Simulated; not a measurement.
# BaGe3: the cost of one run

Method: DFT PBE, scalar-relativistic, plane waves, PAW.

### Step 1. Starting point

Symmetry: P6/mmm, No. 191, hexagonal system. Conventional cell: a = 5.649 Å, b = 5.649 Å, c = 4.132 Å, α = 90.00°, β = 90.00°, γ = 120.00°. Ba (site symmetry 6/mmm) has 6 Ge at 2.82 Å as nearest neighbours. Around Ge (site symmetry mmm) lie 4 Ge at 2.82 Å and 2 Ba at 2.82 Å.

Coordinates:

```cif
data_structure
_symmetry_space_group_name_H-M 'P6/mmm'
_symmetry_Int_Tables_number 191
_cell_length_a 5.6493
_cell_length_b 5.6493
_cell_length_c 4.1324
_cell_angle_alpha 90.000
_cell_angle_beta 90.000
_cell_angle_gamma 120.000
_cell_volume 114.22
loop_
_atom_site_label
_atom_site_type_symbol
_atom_site_symmetry_multiplicity
_atom_site_Wyckoff_symbol
_atom_site_fract_x
_atom_site_fract_y
_atom_site_fract_z
_atom_site_occupancy
Ba1 Ba 1 b 0.00000 0.00000 0.50000 1
Ge1 Ge 3 g 0.50000 0.00000 0.50000 1
```

The cell is invented: random cell by space group and Wyckoff sites (P6/mmm, No. 191). Lengths come from tabulated atomic sizes and are only a guess.

### Step 2. The guess as it stands, on a coarse mesh

input.yaml reads:

```yaml
crystal:
  lattice:
    - [5.64931076, 0.0, 0.0]
    - [-2.82465538, 4.89244663, 0.0]
    - [0.0, 0.0, 4.13242621]
  atoms:
    - { symbol: Ba, position: [0.0, 0.0, 0.5] }
    - { symbol: Ge, position: [0.5, 0.0, 0.5] }
    - { symbol: Ge, position: [0.0, 0.5, 0.5] }
    - { symbol: Ge, position: [0.5, 0.5, 0.5] }
basis:
  ecutwfc: 420
kpoints:
  mp_grid: { grid: [6, 6, 4] }
hamiltonian:
  xc: pbe
scf:
  occupations: { method: gaussian, width: 0.1 }
  lower_state_search: "off"
output:
  forces: true
  stress: true
  eigenvalues: true
```

Launch:

```bash
$ dft run input.yaml --threads 1 --pin off --max-ram 2048MiB --backend cpu --events-out ev --progress --plain --runs-dir out
```

Q: Estimate wall time and peak memory on 1 thread of Intel Xeon 6975P-C (Granite Rapids), shared host.

About 2.5 s, with a peak of 0.46 GiB.
